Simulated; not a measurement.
# CuSn5: one candidate of a structure search, part 2 of 2

The task: take a trial cell of CuSn5 to zero force and stress.

DFT PBE, scalar-relativistic, plane waves, PAW. Earlier steps stand in the parts before.

## Step 4: Full relaxation

The end of the coarse run is made exact in the group found at a tolerance of 0.06 Å and reduced to its primitive cell.

Input file input.yaml:

```yaml
crystal:
  lattice:
    - [3.354025071, 0.0, 0.0]
    - [-1.6770125355, 2.9046709164, 0.0]
    - [0.0, 0.0, 15.5049500483]
  atoms:
    - { symbol: Cu, position: [0.6666666667, 0.3333333333, 0.5] }
    - { symbol: Sn, position: [0.3333333333, 0.6666666667, 0.6297193186] }
    - { symbol: Sn, position: [0.3333333333, 0.6666666667, 0.0] }
    - { symbol: Sn, position: [0.3333333333, 0.6666666667, 0.3702806814] }
    - { symbol: Sn, position: [0.6666666667, 0.3333333333, 0.8222459089] }
    - { symbol: Sn, position: [0.6666666667, 0.3333333333, 0.1777540911] }
basis:
  ecutwfc: 420
kpoints:
  mp_grid: { grid: [12, 12, 4] }
hamiltonian:
  xc: pbe
scf:
  occupations: { method: gaussian, width: 0.1 }
output:
  forces: true
  stress: true
  eigenvalues: true
relax:
  adjacent_minimum: "off"
  f_tol: 0.01
  max_steps: 80
  cell: { stress_tol: 0.05 }
```

On the command line:

```bash
> dft run input.yaml --threads 1 --pin off --max-ram 2560MiB --backend cpu --events-out ev --progress --plain --runs-dir out
```

The program printed:

```text
Warning: RAYON_NUM_THREADS=1 ignored (pool sized by the plan → 1); use --threads N
Engine: dft, aarch64-unknown-linux-gnu
Pseudopotentials: kind: paw
Pseudopotential: Cu, paw, valence charge 19, recommended cutoff 420 eV (normal), Cu.paw
Pseudopotential: Sn, paw, valence charge 14, recommended cutoff 420 eV (normal), Sn.paw
Functional definition: PBE
  parameter kappa = 0.804
  parameter beta = 0.06672455060314922
  exchange = pbe_x(kappa = kappa, mu = beta*pi^2/3)
  correlation = pbe_c(beta = beta)
Crystal: 6 atoms, lattice volume = 151.054 Å³
Basis set: ecut = 420 eV, 2991 PW (Γ), exchange–correlation on 48×48×216 points (8 copies of the dense FFT grid, shifted against one another)
Bands: 54, of which v1, the nominal top of the filled ones, is band 45 counted from 1 (44 counted from 0)
Symmetry: 12 space group operations
Space group: P-6m2 (ITA 187), of the structure as read, at distance tolerance 5.3e-5 Å
k-points: 57 of 576 (time reversal used)
Non-local potential: Cu, projectors of the file, l = 0: 3, l = 1: 2, l = 2: 3, l = 3: 1
Non-local potential: Sn, projectors of the file, l = 0: 2, l = 1: 2, l = 2: 2, l = 3: 2
PAW form: soft (Blöchl's): semilocal exchange-correlation on the pseudo side does not see the compensation charge
PAW one-centre angular grid: Cu, 590 points (default); XC on 64 Gauss nodes
PAW one-centre angular grid: Sn, 590 points (default); XC on 64 Gauss nodes
Initial density: superposition of atomic densities (neutral atoms: chi_scale 0, normalization atom), corrected by the library's trained network
Initial wavefunctions: pseudopotential atomic-orbital guess
Functional: x = pbe(κ = 0.804, μ = 0.2195149727645171), c = pbe(β = 0.06672455060314922)
SCF iter   1: F=—  HF=-36745.534476 eV  |F-HF|=—  |Δ(HF+E_count)|=         —  Δρ=1.85e-3  dr2=5.67e-2  ethr=1.77e-3  ⟨swp⟩=7.9  Hψ=12741  notcnv=0
preconditioner: auto → Kerker (q_TF=auto, 2.498 Å⁻¹)  [metal: Δε(μ)=0.005 eV  Ē_g=17.719 eV  σ=0.100 eV  W_gap=0.03  n_scr=54 (ndim 8)  ℏωp=27.2 eV  f_vac=0.000  D(μ)=4.78/eV (n_scr^D=40)]
SCF iter   2: F=—  HF=-36745.533640 eV  |F-HF|=—  |Δ(HF+E_count)|=   8.36e-4  Δρ=1.02e-3  dr2=2.58e-2  ethr=6.37e-5  ⟨swp⟩=1.1  Hψ=3622  notcnv=0  defer=1
SCF iter   3: F=—  HF=-36745.533043 eV  |F-HF|=—  |Δ(HF+E_count)|=   5.97e-4  Δρ=1.53e-3  dr2=4.87e-3  ethr=2.90e-5  ⟨swp⟩=2.0  Hψ=3208  notcnv=0  defer=1
SCF iter   4: F=—  HF=-36745.532422 eV  |F-HF|=—  |Δ(HF+E_count)|=   6.21e-4  Δρ=1.73e-4  dr2=6.86e-5  ethr=5.48e-6  ⟨swp⟩=2.0  Hψ=3364  notcnv=0  defer=1
SCF iter   5: F=—  HF=-36745.532434 eV  |F-HF|=—  |Δ(HF+E_count)|=   1.14e-5  Δρ=9.09e-5  dr2=1.57e-5  ethr=7.71e-8  ⟨swp⟩=2.0  Hψ=5318  notcnv=0  defer=1
SCF iter   6: F=—  HF=-36745.532434 eV  |F-HF|=—  |Δ(HF+E_count)|=   1.75e-7  Δρ=1.69e-5  dr2=8.36e-7  ethr=1.77e-8  ⟨swp⟩=2.0  Hψ=3437  notcnv=0  defer=1
SCF iter   7: F=—  HF=-36745.532434 eV  |F-HF|=—  |Δ(HF+E_count)|=   6.30e-8  Δρ=9.85e-6  dr2=1.29e-7  ethr=1.12e-10  ⟨swp⟩=9.9  Hψ=13889  notcnv=0
SCF iter   8: F=-36745.532434 eV  HF=-36745.532434 eV  |F-HF|=3.06e-8  |Δ(HF+E_count)|=   5.36e-9  Δρ=4.38e-6  dr2=2.78e-8  ethr=1.12e-10  ⟨swp⟩=4.5  Hψ=9588  notcnv=0
SCF 1 converged in 8 iterations: F = -36745.532434 eV  dr2 = 2.78e-8
relax step   1: F+E_penalty+E_count = -36745.53243385 eV  Δ(F+E_penalty+E_count) = +0.000e0 eV  max|allowed force component| = 1.973e-1 eV/Å  Δτ_max = 0.0000 Å  P = +0.399 GPa  Ω = 151.054 Å³  (8 SCF iters, dr2 threshold 1.00e-7 eV, accepted)
Crystal: 6 atoms, lattice volume = 153.046 Å³
Basis set: ecut = 420 eV, 3015 PW (Γ), exchange–correlation on 48×48×216 points (8 copies of the dense FFT grid, shifted against one another)
Initial density: handed on by an earlier stage of this run
Initial wavefunctions: those handed on with the density
iter 1 solved again at ethr=1.61e-5 eV; its pass at ethr=3.10e-3 eV (dr2=1.43e-2 eV) is discarded
SCF iter   1: F=—  HF=-36745.556651 eV  |F-HF|=—  |Δ(HF+E_count)|=         —  Δρ=1.39e-3  dr2=1.41e-2  ethr=1.61e-5  ⟨swp⟩=2.0  Hψ=15224  notcnv=0
preconditioner: auto → Kerker (q_TF=auto, 2.493 Å⁻¹)  [metal: Δε(μ)=0.009 eV  Ē_g=17.666 eV  σ=0.100 eV  W_gap=0.05  n_scr=54 (ndim 8)  ℏωp=27.0 eV  f_vac=0.000  D(μ)=4.04/eV (n_scr^D=16)]
SCF iter   2: F=—  HF=-36745.556238 eV  |F-HF|=—  |Δ(HF+E_count)|=   4.13e-4  Δρ=7.53e-4  dr2=6.28e-3  ethr=1.59e-5  ⟨swp⟩=1.0  Hψ=3078  notcnv=0
SCF iter   3: F=—  HF=-36745.556064 eV  |F-HF|=—  |Δ(HF+E_count)|=   1.74e-4  Δρ=6.76e-4  dr2=1.39e-3  ethr=7.05e-6  ⟨swp⟩=1.9  Hψ=3238  notcnv=0
SCF iter   4: F=—  HF=-36745.555915 eV  |F-HF|=—  |Δ(HF+E_count)|=   1.49e-4  Δρ=1.66e-4  dr2=6.64e-5  ethr=1.56e-6  ⟨swp⟩=2.0  Hψ=3505  notcnv=0
SCF iter   5: F=—  HF=-36745.555920 eV  |F-HF|=—  |Δ(HF+E_count)|=   5.34e-6  Δρ=3.90e-5  dr2=4.84e-6  ethr=7.47e-8  ⟨swp⟩=2.0  Hψ=3450  notcnv=0
SCF iter   6: F=—  HF=-36745.555920 eV  |F-HF|=—  |Δ(HF+E_count)|=   2.67e-7  Δρ=1.43e-5  dr2=9.40e-7  ethr=5.43e-9  ⟨swp⟩=2.7  Hψ=5397  notcnv=0
SCF iter   7: F=-36745.555920 eV  HF=-36745.555920 eV  |F-HF|=2.40e-9  |Δ(HF+E_count)|=   2.83e-8  Δρ=4.97e-6  dr2=4.28e-8  ethr=6.74e-10  ⟨swp⟩=6.4  Hψ=11213  notcnv=0
the search or the solves at the SCF's close seem to have found levels that the self-consistency loop had missed (the run counts 1). By its estimate they hold under 1e-12 electrons; where the run keeps them, the occupations were computed again with them
SCF 2 converged in 7 iterations: F = -36745.555920 eV  dr2 = 4.28e-8
relax step   2: F+E_penalty+E_count = -36745.55592019 eV  Δ(F+E_penalty+E_count) = -2.349e-2 eV  max|allowed force component| = 4.455e-2 eV/Å  Δτ_max = 0.0850 Å  P = -0.264 GPa  Ω = 153.046 Å³  energy of the carried Pulay correction = -5.018e-4 eV  (7 SCF iters, dr2 threshold 6.00e-7 eV, accepted)
Crystal: 6 atoms, lattice volume = 152.185 Å³
iter 1 solved again at ethr=2.12e-6 eV; its pass at ethr=3.10e-3 eV (dr2=1.89e-3 eV) is discarded
SCF iter   1: F=—  HF=-36745.559968 eV  |F-HF|=—  |Δ(HF+E_count)|=         —  Δρ=1.05e-3  dr2=1.76e-3  ethr=2.12e-6  ⟨swp⟩=2.1  Hψ=15447  notcnv=0
preconditioner: auto → Kerker (q_TF=auto, 2.495 Å⁻¹)  [metal: Δε(μ)=0.025 eV  Ē_g=17.671 eV  σ=0.100 eV  W_gap=0.14  n_scr=54 (ndim 8)  ℏωp=27.1 eV  f_vac=0.000  D(μ)=3.85/eV (n_scr^D=10)]
SCF iter   2: F=—  HF=-36745.559813 eV  |F-HF|=—  |Δ(HF+E_count)|=   1.55e-4  Δρ=3.22e-4  dr2=5.90e-4  ethr=1.97e-6  ⟨swp⟩=2.0  Hψ=3436  notcnv=0
SCF iter   3: F=—  HF=-36745.559781 eV  |F-HF|=—  |Δ(HF+E_count)|=   3.19e-5  Δρ=2.41e-4  dr2=2.58e-4  ethr=6.63e-7  ⟨swp⟩=1.8  Hψ=3206  notcnv=0
SCF iter   4: F=—  HF=-36745.559762 eV  |F-HF|=—  |Δ(HF+E_count)|=   1.85e-5  Δρ=1.03e-4  dr2=4.17e-5  ethr=2.90e-7  ⟨swp⟩=2.0  Hψ=3421  notcnv=0
iter 5 did not close the SCF: its close was put off for the readings that it lacked (scf_convergence_deferred on its scf_iter line)
SCF iter   5: F=-36745.559759 eV  HF=-36745.559759 eV  |F-HF|=3.33e-7  |Δ(HF+E_count)|=   3.37e-6  Δρ=1.33e-5  dr2=5.84e-7  ethr=4.68e-8  ⟨swp⟩=1.2  Hψ=3093  notcnv=0
SCF iter   6: F=-36745.559759 eV  HF=-36745.559759 eV  |F-HF|=1.58e-7  |Δ(HF+E_count)|=   1.60e-7  Δρ=5.86e-6  dr2=1.63e-7  ethr=6.56e-10  ⟨swp⟩=4.6  Hψ=13827  notcnv=0
SCF 3 converged in 6 iterations: F = -36745.559759 eV  dr2 = 1.63e-7
relax step   3: F+E_penalty+E_count = -36745.55975909 eV  Δ(F+E_penalty+E_count) = -3.839e-3 eV  max|allowed force component| = 2.141e-2 eV/Å  Δτ_max = 0.0334 Å  P = +0.036 GPa  Ω = 152.185 Å³  energy of the carried Pulay correction = -2.857e-4 eV  (6 SCF iters, dr2 threshold 6.00e-7 eV, accepted)
[... from here on, the SCF cycles and remarks between the steps are left out ...]
relax step   4: F+E_penalty+E_count = -36745.56120506 eV  Δ(F+E_penalty+E_count) = -1.446e-3 eV  max|allowed force component| = 2.071e-2 eV/Å  Δτ_max = 0.0048 Å  P = -0.010 GPa  Ω = 152.248 Å³  energy of the carried Pulay correction = -3.015e-4 eV  (6 SCF iters, dr2 threshold 7.58e-8 eV, accepted)
relax step   5: F+E_penalty+E_count = -36745.56477190 eV  Δ(F+E_penalty+E_count) = -3.567e-3 eV  max|allowed force component| = 9.673e-3 eV/Å  Δτ_max = 0.0208 Å  P = -0.019 GPa  Ω = 151.995 Å³  energy of the carried Pulay correction = -2.379e-4 eV  (7 SCF iters, dr2 threshold 9.12e-8 eV, accepted)
relax step   6: F+E_penalty+E_count = -36745.56167352 eV  Δ(F+E_penalty+E_count) = +3.098e-3 eV  max|allowed force component| = 6.726e-2 eV/Å  Δτ_max = 0.0159 Å  P = +0.222 GPa  Ω = 151.481 Å³  energy of the carried Pulay correction = -1.081e-4 eV  (7 SCF iters, dr2 threshold 4.89e-8 eV, rejected (line search))
relax step   7: F+E_penalty+E_count = -36745.56592998 eV  Δ(F+E_penalty+E_count) = -1.158e-3 eV  max|allowed force component| = 7.070e-3 eV/Å  Δτ_max = 0.0065 Å  P = -0.026 GPa  Ω = 152.076 Å³  energy of the carried Pulay correction = -2.582e-4 eV  (10 SCF iters, accepted)
relax step   8: F+E_penalty+E_count = -36745.56546565 eV  Δ(F+E_penalty+E_count) = +4.643e-4 eV  max|allowed force component| = 6.288e-2 eV/Å  Δτ_max = 0.0203 Å  P = +0.225 GPa  Ω = 151.441 Å³  energy of the carried Pulay correction = -9.785e-5 eV  (8 SCF iters, dr2 threshold 5.86e-8 eV, rejected (line search))
relax step   9: F+E_penalty+E_count = -36745.56741587 eV  Δ(F+E_penalty+E_count) = -1.486e-3 eV  max|allowed force component| = 4.403e-3 eV/Å  Δτ_max = 0.0063 Å  P = -0.005 GPa  Ω = 152.054 Å³  energy of the carried Pulay correction = -2.526e-4 eV  (10 SCF iters, accepted)
relax step  10: F+E_penalty+E_count = -36745.56396617 eV  Δ(F+E_penalty+E_count) = +3.450e-3 eV  max|allowed force component| = 9.233e-2 eV/Å  Δτ_max = 0.0338 Å  P = -0.268 GPa  Ω = 153.566 Å³  energy of the carried Pulay correction = -6.317e-4 eV  (7 SCF iters, dr2 threshold 5.27e-8 eV, rejected (line search))
relax step  11: F+E_penalty+E_count = -36745.56853114 eV  Δ(F+E_penalty+E_count) = -1.115e-3 eV  max|allowed force component| = 3.223e-4 eV/Å  Δτ_max = 0.0028 Å  P = -0.005 GPa  Ω = 152.103 Å³  energy of the carried Pulay correction = -2.651e-4 eV  (10 SCF iters, accepted)
relax step  12: F+E_penalty+E_count = -36745.56851712 eV  Δ(F+E_penalty+E_count) = +1.402e-5 eV  max|allowed force component| = 4.244e-3 eV/Å  Δτ_max = 0.0014 Å  P = +0.048 GPa  Ω = 152.060 Å³  energy of the carried Pulay correction = -2.543e-4 eV  (7 SCF iters, dr2 threshold 2.71e-8 eV, rejected (line search))
relax step  13: F+E_penalty+E_count = -36745.56877580 eV  Δ(F+E_penalty+E_count) = -2.447e-4 eV  max|allowed force component| = 7.581e-4 eV/Å  Δτ_max = 0.0016 Å  P = -0.001 GPa  Ω = 152.160 Å³  energy of the carried Pulay correction = -2.795e-4 eV  (9 SCF iters, accepted)
Basis set: ecut = 420 eV, 2935 PW (Γ), exchange–correlation on 48×48×200 points (8 copies of the dense FFT grid, shifted against one another)
Initial wavefunctions: pseudopotential atomic-orbital guess (no wavefunctions were taken with the density)
iter 1 solved again at ethr=1.57e-7 eV; its pass at ethr=3.10e-3 eV (dr2=1.40e-4 eV) is discarded
SCF iter   1: F=—  HF=-36745.568112 eV  |F-HF|=—  |Δ(HF+E_count)|=         —  Δρ=3.52e-4  dr2=5.35e-6  ethr=1.57e-7  ⟨swp⟩=3.4  Hψ=20301  notcnv=0
preconditioner: auto → Kerker (q_TF=auto, 2.495 Å⁻¹)  [metal: Δε(μ)=0.020 eV  Ē_g=17.659 eV  σ=0.100 eV  W_gap=0.11  n_scr=52 (ndim 8)  ℏωp=27.1 eV  f_vac=0.000  D(μ)=3.90/eV (n_scr^D=28)]
SCF iter   2: F=—  HF=-36745.568945 eV  |F-HF|=—  |Δ(HF+E_count)|=   8.33e-4  Δρ=1.82e-4  dr2=2.40e-6  ethr=6.01e-9  ⟨swp⟩=2.0  Hψ=3837  notcnv=0
SCF iter   3: F=—  HF=-36745.569228 eV  |F-HF|=—  |Δ(HF+E_count)|=   2.83e-4  Δρ=2.92e-5  dr2=5.89e-7  ethr=2.69e-9  ⟨swp⟩=2.0  Hψ=3659  notcnv=0
SCF iter   4: F=—  HF=-36745.569230 eV  |F-HF|=—  |Δ(HF+E_count)|=   1.62e-6  Δρ=2.22e-6  dr2=2.91e-9  ethr=6.62e-10  ⟨swp⟩=2.0  Hψ=5581  notcnv=0
SCF iter   5: F=—  HF=-36745.569230 eV  |F-HF|=—  |Δ(HF+E_count)|=   6.74e-9  Δρ=1.94e-6  dr2=1.48e-9  ethr=3.27e-12  ⟨swp⟩=2.0  Hψ=5618  notcnv=0
SCF iter   6: F=—  HF=-36745.569230 eV  |F-HF|=—  |Δ(HF+E_count)|=   2.35e-8  Δρ=8.34e-7  dr2=1.07e-9  ethr=1.66e-12  ⟨swp⟩=2.0  Hψ=5598  notcnv=0
SCF iter   7: F=—  HF=-36745.569230 eV  |F-HF|=—  |Δ(HF+E_count)|=   1.43e-9  Δρ=1.17e-7  dr2=9.02e-11  ethr=1.20e-12  ⟨swp⟩=2.0  Hψ=3475  notcnv=0
SCF iter   8: F=-36745.569230 eV  HF=-36745.569230 eV  |F-HF|=2.18e-11  |Δ(HF+E_count)|=  1.46e-11  Δρ=9.11e-8  dr2=3.69e-11  ethr=1.00e-12  ⟨swp⟩=4.3  Hψ=9316  notcnv=0
SCF 14 converged in 8 iterations: F = -36745.569230 eV  dr2 = 3.69e-11
relax step  14: F+E_penalty+E_count = -36745.56922969 eV  Δ(F+E_penalty+E_count) = -4.539e-4 eV  max|allowed force component| = 6.211e-4 eV/Å  Δτ_max = 0.0000 Å  P = -0.004 GPa  Ω = 152.160 Å³  stress off target by 1.11e-2 GPa  SCF on the basis re-selected at this cell (its energy is not comparable with the rows above)  (8 SCF iters)
basis re-selected at this cell: Δ(F+E_penalty+E_count) = -4.539e-4 eV, ΔP = -0.003 GPa vs the last step (what re-selecting the basis moved, of the pressure what is left beyond the Pulay correction that the steps carried, after the strain that the cell walked since its last selection, with what the two solves' SCF thresholds leave and, on support functions, any second-order correction that the steps lacked; it is no measure of the basis error at this ecutwfc). The dense FFT grid was sized anew with the basis: this SCF ran on 24×24×100 points, the steps before it on 24×24×108, so part of this shift can come from that change (see relax.cell in the input reference). This SCF's stress stands 1.11e-2 GPa from its target on what of the cell is left free (relax.cell.stress_tol is 5.00e-2 GPa) and its largest allowed force component is 6.21e-4 eV/Å (relax.f_tol is 1.00e-2 eV/Å): within both
SCF converged after 8 iterations
Free energy (F): -36745.569230 eV
Harris-Foulkes:  -36745.569230 eV  (|F-HF|=2.18e-11)
Internal energy: -36745.549726 eV  (E = F + TS)
E sigma→0 (E₀):  -36745.559478 eV
Entropy (-TS):   -0.019504 eV (-3.251 meV/atom)
Fermi energy:    10.924342 eV
--- Per-component energies (eV) ---
  E_band       = -875.099716
  E_kinetic    = 1228.898219
  E_local      = -11799.906444  (includes V_loc(G=0)·N_el)
  E_nonlocal   = 230.092443
  E_hartree    = 6142.215432
  E_xc         = -2002.429573
  E_vxc        = -595.057322  (∫ρ·V_xc dr)
  E_paw        = -22341.034967  (= ΣΔE_a)
  E_vpaw       = -2223.557640  (= ΣTr[D̂ρ^β])
  E_aug_tail   = 0.000255  (compensation charges beyond the density's cutoff)
  E_ewald      = -8203.385089
  E_smearing   = -0.019504  (= −TS)
  E_closure    = 0.000000  (closes the sum)
  Σ components = -36745.569230   (vs F -36745.569230, Δ=0.00e0)
--- Forces (eV/Å), atoms counted from 1 ---
  atom   1  Cu     0.00000000     0.00000000     0.00000000
  atom   2  Sn    -0.00000000     0.00000000     0.00062110
  atom   3  Sn     0.00000000     0.00000000     0.00000000
  atom   4  Sn     0.00000000     0.00000000    -0.00062110
  atom   5  Sn     0.00000000    -0.00000000     0.00027384
  atom   6  Sn     0.00000000    -0.00000000    -0.00027384
  max |Σ_I F_I| component: 1.53e-16 eV/Å
--- Stress (GPa, compression-positive) ---
       -0.001001       0.000000      -0.000000
        0.000000      -0.001001       0.000000
       -0.000000       0.000000      -0.011070
  P = ⅓ Tr σ = -0.0044 GPa (-0.044 kbar)
--- Band table (eV; the first three rows and the last of 57) ---
  k-point 0: bands = ["-101.9033", "-59.3525", "-59.2513", "-59.2513", "-10.6501", "-10.6487", "-10.6408", "-10.6408", "-10.6342", "-10.6342", "-10.6153", "-10.6153", "-10.6016", "-10.6016", "-10.5952", "-10.5693", "-10.5693", "-10.5528", "-10.5528", "-10.5483", "-10.5438", "-10.5438", "-10.5212", "-10.5019", "-10.5019", "-10.4720", "-10.4720", "-10.4649", "-10.4649", "0.0594", "0.7123", "0.8589", "2.6284", "3.2765", "6.8244", "7.3655", "7.8546", "7.8546", "7.9060", "7.9060", "8.1331", "11.9536", "12.8498", "15.9443", "15.9443", "16.4806", "16.4806", "16.5855", "16.5855", "17.5062", "17.5062", "17.6036", "17.6036", "17.6672"]
  k-point 1: bands = ["-101.9033", "-59.3525", "-59.2513", "-59.2513", "-10.6501", "-10.6487", "-10.6408", "-10.6408", "-10.6341", "-10.6341", "-10.6152", "-10.6152", "-10.6018", "-10.6018", "-10.5952", "-10.5692", "-10.5692", "-10.5527", "-10.5527", "-10.5483", "-10.5438", "-10.5438", "-10.5212", "-10.5021", "-10.5021", "-10.4717", "-10.4717", "-10.4651", "-10.4651", "0.1035", "0.4665", "1.1842", "2.2550", "3.6454", "6.2684", "7.6382", "7.8546", "7.8546", "7.9060", "7.9060", "8.5883", "10.9945", "13.8563", "15.9801", "15.9801", "16.2926", "16.2926", "16.8107", "16.8107", "16.9203", "17.3545", "17.3545", "17.6795", "17.6795"]
  k-point 2: bands = ["-101.9033", "-59.3525", "-59.2513", "-59.2513", "-10.6500", "-10.6487", "-10.6408", "-10.6408", "-10.6340", "-10.6340", "-10.6152", "-10.6152", "-10.6020", "-10.6020", "-10.5952", "-10.5692", "-10.5692", "-10.5525", "-10.5525", "-10.5483", "-10.5439", "-10.5439", "-10.5211", "-10.5023", "-10.5023", "-10.4713", "-10.4713", "-10.4653", "-10.4653", "0.2083", "0.2746", "1.5243", "1.8574", "3.9409", "5.8900", "7.6959", "7.8546", "7.8546", "7.9060", "7.9060", "9.3740", "10.0514", "14.8196", "16.0052", "16.0514", "16.0514", "16.1545", "16.1545", "17.0420", "17.0420", "17.1512", "17.1512", "17.7153", "17.7153"]
  k-point 56: bands = ["-101.9032", "-59.3524", "-59.2523", "-59.2523", "-10.6698", "-10.6452", "-10.6346", "-10.6302", "-10.6228", "-10.6129", "-10.5942", "-10.5839", "-10.5822", "-10.5791", "-10.5421", "-10.5395", "-10.5360", "-10.5322", "-10.5212", "-10.5142", "-10.5019", "-10.5005", "-10.4919", "-10.4917", "-10.4852", "-10.4809", "-10.4805", "-10.4649", "-10.4378", "4.5715", "5.0234", "5.0971", "5.3144", "5.3825", "7.0893", "7.1357", "7.5414", "7.6723", "8.0461", "8.0614", "8.1251", "8.3928", "8.6384", "8.6710", "9.6535", "9.7735", "9.9938", "10.3257", "10.9567", "11.5478", "11.5542", "14.2045", "14.5883", "14.6582"]
--- Relaxed structure (13 steps of the walk, 9 accepted, 1 SCFs on fresh bases) ---
  F+E_penalty+E_count = -36745.56922969 eV   max|allowed force component| = 6.211e-4 eV/Å   (the final SCF, on the basis selected at the relaxed cell)
  cell:  # Å, volume = 152.1604 Å³
    - [3.4697385365853126, -9.315156152455862e-32, 0.0]
    - [-1.7348692682926563, 3.0048817171727227, 0.0]
    - [0.0, 0.0, 14.594109818350574]
  atoms:
    - { symbol: Cu, position: [0.6666666666666666, 0.33333333333333326, 0.5000000000000001] }
    - { symbol: Sn, position: [0.33333333333333337, 0.6666666666666667, 0.6293148124462352] }
    - { symbol: Sn, position: [0.33333333333333337, 0.6666666666666667, 0.0] }
    - { symbol: Sn, position: [0.33333333333333337, 0.6666666666666667, 0.3706851875537649] }
    - { symbol: Sn, position: [0.6666666666666666, 0.33333333333333326, 0.8151179517665983] }
    - { symbol: Sn, position: [0.6666666666666666, 0.33333333333333326, 0.18488204823340182] }
```

It took 13 min on 1 thread of Arm Neoverse V2, shared host; peak memory 0.61 GiB.

Step by step:

| step | E - E(step 1) (eV/cell) | largest force component (eV/Å) | pressure (GPa) | volume (Å³) |
| --- | --- | --- | --- | --- |
| 1 | 0.0000 | 0.1973 | 0.40 | 151.05 |
| 2 | -0.0235 | 0.0446 | -0.26 | 153.05 |
| 3 | -0.0273 | 0.0214 | 0.04 | 152.18 |
| 4 | -0.0288 | 0.0207 | -0.01 | 152.25 |
| 5 | -0.0323 | 0.0097 | -0.02 | 152.00 |
| 6 | -0.0292 | 0.0673 | 0.22 | 151.48 |
| 7 | -0.0335 | 0.0071 | -0.03 | 152.08 |
| 8 | -0.0330 | 0.0629 | 0.22 | 151.44 |
| 9 | -0.0350 | 0.0044 | 0.00 | 152.05 |
| 10 | -0.0315 | 0.0923 | -0.27 | 153.57 |
| 11 | -0.0361 | 0.0003 | 0.00 | 152.10 |
| 12 | -0.0361 | 0.0042 | 0.05 | 152.06 |
| 13 | -0.0363 | 0.0008 | 0.00 | 152.16 |
| 14 | -0.0368 | 0.0006 | 0.00 | 152.16 |

Step 1 is the start. Step 14 repeats the geometry before it on a plane-wave basis chosen anew for that cell, so its energy need not be comparable with the rows above. Steps 6, 8, 10, 12 were tried and not accepted.

|  | before | after | change |
| --- | --- | --- | --- |
| a (Å) | 3.354 | 3.470 | +3.4 % |
| b (Å) | 3.354 | 3.470 | +3.4 % |
| c (Å) | 15.505 | 14.594 | -5.9 % |
| volume (Å³/atom) | 25.18 | 25.36 | +0.7 % |
| shortest distance (Å) | 2.792 | 2.752 | -1.4 % |
| space group (0.01 Å) | P-6m2 | P-6m2 | same |

Forces and stress were held to the start's 12 operations: a distortion of lower symmetry was not tested.

## Step 5: What came out

This closing draws on all 2 parts. Changes of volume or cell count from the first structure of part 1.

| quantity | value |
| --- | --- |
| symmetry at the end (tolerance 0.05 Å) | space group P-6m2 (No. 187) |
| conventional cell | a = 3.470 Å, b = 3.470 Å, c = 14.594 Å, α = 90.00°, β = 90.00°, γ = 120.00° |
| volume | 25.36 Å³/atom |
| energy over the elements, grey Sn | +0.11 eV/atom |
| gap on the mesh | none (metal) |

What this shows: The space group P-6m2 (No. 187) is kept, and the volume per atom shrinks by 0.6 % from the first guess. With a positive formation energy it can't be a ground state. No finished test with a distortion of lower symmetry is shown, so the end may be a saddle point.
